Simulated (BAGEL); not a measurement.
**C2HBrF2 (2-bromo-1,1-difluoroethene): HF/STO-3G (density fitting with qzvpp-jkfit)**

Aim: the energy change on altering one bond length of C2HBrF2 (2-bromo-1,1-difluoroethene) at HF/STO-3G (density fitting with qzvpp-jkfit), from 2 runs. 

The results are computed with BAGEL 1.2.2.

6 further runs of the same task are left out: 6 that didn't finish. Runs told in other sessions of the task aren't counted.

**1. The structure to begin with**

The species is C2HBrF2 (6 atoms), meant as a singlet with charge 0. SMILES: `FC(F)=CBr`. The coordinates come from a GFN2-xTB relaxation.

Bond lengths: F1–C2 1.326 Å, C2–F3 1.318 Å, C2–C4 1.322 Å, C4–Br5 1.873 Å, C4–H6 1.076 Å. Angles: F1–C2–F3 110.4°, F1–C2–C4 123.0°, F3–C2–C4 126.6°, C2–C4–Br5 122.3°, C2–C4–H6 121.3°, Br5–C4–H6 116.4°.

**2. A single-point energy at HF/STO-3G (density fitting with qzvpp-jkfit)**

The input, hf.json:

```json
{ "bagel": [

{
  "title": "molecule",
  "basis": "sto-3g",
  "df_basis": "qzvpp-jkfit",
  "angstrom": "true",
  "geometry": [
    { "atom": "F", "xyz": [       0.878800,      -0.883860,       1.362300 ] },
    { "atom": "C", "xyz": [       0.254240,      -0.583110,       0.232500 ] },
    { "atom": "F", "xyz": [       0.139890,      -1.653530,      -0.528350 ] },
    { "atom": "C", "xyz": [      -0.177000,       0.633830,      -0.050370 ] },
    { "atom": "Br", "xyz": [      -1.058630,       1.037130,      -1.653400 ] },
    { "atom": "H", "xyz": [      -0.037290,       1.449540,       0.637320 ] }
  ]
},

{
  "title": "hf"
},

{
  "title": "print",
  "file": "orbitals.molden",
  "orbitals": "true"
}

]}
```

On the command line:

```bash
$ BAGEL_NUM_THREADS=1 BAGEL hf.json > hf.out
```

Standard output:

```text
* using 1 threads per process

  ===============================================================
  ===============================================================

  *** Geometry ***

  { "atom" : "F", "xyz" : [      1.660691,     -1.670253,      2.574374 ] },
  { "atom" : "C", "xyz" : [      0.480444,     -1.101918,      0.439361 ] },
  { "atom" : "F", "xyz" : [      0.264354,     -3.124719,     -0.998437 ] },
  { "atom" : "C", "xyz" : [     -0.334482,      1.197765,     -0.095186 ] },
  { "atom" : "Br", "xyz" : [     -2.000521,      1.959892,     -3.124473 ] },
  { "atom" : "H", "xyz" : [     -0.070468,      2.739234,      1.204360 ] },

  Number of auxiliary basis functions:      588

  Since a DF basis is specified, we compute 2- and 3-index integrals:
    o Being stored without compression. Storage requirement is 0.007 GB

  Number of basis functions:       39
  Number of electrons      :       66

    * METHOD: MOLECULE                             0.27

  *** RHF ***

  === Nuclear Repulsion ===
   309.5035609638

      * DIIS with orbital gradients will be used.

  === RHF iteration (sto-3g) ===
      0      -2815.96698774          0.01578925           0.06
      1      -2816.08074533          0.00474087           0.06
      2      -2816.09057796          0.00092991           0.06
      3      -2816.09149146          0.00017360           0.06
      4      -2816.09152621          0.00004097           0.06
      5      -2816.09152770          0.00001406           0.06
      6      -2816.09152785          0.00000466           0.06
      7      -2816.09152788          0.00000102           0.06
      8      -2816.09152788          0.00000026           0.06
      9      -2816.09152788          0.00000007           0.06
     10      -2816.09152788          0.00000002           0.06
     11      -2816.09152788          0.00000001           0.05
    * SCF iteration converged.

    * Permanent dipole moment:
           (   -0.140239,    -0.095899,    -0.333786) a.u.

    * METHOD: HF                                   0.83

    * METHOD: PRINT                                0.00

  ===============================================================
```

Wall time 1.3 s (1 thread of Arm Neoverse V2, shared host).

**3. The distorted shape, same level**

The input, hf.json:

```json
{ "bagel": [

{
  "title": "molecule",
  "basis": "sto-3g",
  "df_basis": "qzvpp-jkfit",
  "angstrom": true,
  "geometry": [
    { "atom": "F", "xyz": [       1.011040,      -0.944353,       1.602746 ] },
    { "atom": "C", "xyz": [       0.386480,      -0.643603,       0.472946 ] },
    { "atom": "F", "xyz": [       0.272130,      -1.714023,      -0.287904 ] },
    { "atom": "C", "xyz": [      -0.044760,       0.573337,       0.190076 ] },
    { "atom": "Br", "xyz": [      -1.058630,       1.037130,      -1.653400 ] },
    { "atom": "H", "xyz": [       0.094950,       1.389047,       0.877766 ] }
  ]
},

{
  "title": "hf"
},

{
  "title": "print",
  "file": "orbitals.molden",
  "orbitals": true
}

]}
```

On the command line:

```bash
$ BAGEL_NUM_THREADS=1 BAGEL hf.json > hf.out
```

Standard output:

```text
* using 1 threads per process

  ===============================================================
  ===============================================================

  *** Geometry ***

  { "atom" : "F", "xyz" : [      1.910589,     -1.784569,      3.028751 ] },
  { "atom" : "C", "xyz" : [      0.730341,     -1.216233,      0.893738 ] },
  { "atom" : "F", "xyz" : [      0.514251,     -3.239034,     -0.544060 ] },
  { "atom" : "C", "xyz" : [     -0.084584,      1.083450,      0.359192 ] },
  { "atom" : "Br", "xyz" : [     -2.000521,      1.959892,     -3.124473 ] },
  { "atom" : "H", "xyz" : [      0.179429,      2.624918,      1.658737 ] },

  Number of auxiliary basis functions:      588

  Since a DF basis is specified, we compute 2- and 3-index integrals:
    o Being stored without compression. Storage requirement is 0.007 GB

  Number of basis functions:       39
  Number of electrons      :       66

    * METHOD: MOLECULE                             0.26

  *** RHF ***

  === Nuclear Repulsion ===
   292.1165454116

      * DIIS with orbital gradients will be used.

  === RHF iteration (sto-3g) ===
      0      -2815.90985678          0.01697489           0.06
      1      -2816.04245692          0.00544704           0.05
      2      -2816.05553033          0.00112141           0.06
      3      -2816.05660398          0.00041811           0.05
      4      -2816.05672073          0.00012420           0.06
      5      -2816.05673587          0.00001990           0.05
      6      -2816.05673640          0.00000551           0.06
      7      -2816.05673643          0.00000119           0.05
      8      -2816.05673644          0.00000033           0.06
      9      -2816.05673644          0.00000010           0.05
     10      -2816.05673644          0.00000004           0.05
     11      -2816.05673644          0.00000001           0.06
     12      -2816.05673644          0.00000000           0.05
    * SCF iteration converged.

    * Permanent dipole moment:
           (   -0.216143,    -0.040753,    -0.461783) a.u.

    * METHOD: HF                                   0.84

    * METHOD: PRINT                                0.00

  ===============================================================
```

It took 1.3 s on 1 thread of Arm Neoverse V2, shared host.

**4. What came out**

At HF/STO-3G (density fitting with qzvpp-jkfit):

| quantity | value |
| --- | --- |
| first shape: total energy | -2816.09153 Eh |
| first shape: dipole moment | 0.95 D |
| first shape: HOMO energy | -7.46 eV |
| first shape: LUMO energy | 7.99 eV |
| first shape: HOMO–LUMO gap | 15.45 eV |
| distorted shape: total energy | -2816.05674 Eh |
| distorted shape: dipole moment | 1.30 D |
| distorted shape: HOMO energy | -7.95 eV |
| distorted shape: LUMO energy | 6.07 eV |
| distorted shape: HOMO–LUMO gap | 14.02 eV |
| energy change with the C4–Br5 bond stretched from 1.873 to 2.154 Å | 0.947 eV |

In words: With the C4–Br5 bond stretched from 1.873 to 2.154 Å the energy rises by 0.95 eV (91.3 kJ/mol). The first shape isn't relaxed at this level, so the change isn't measured from a minimum. The minimal basis adds a large error of its own.
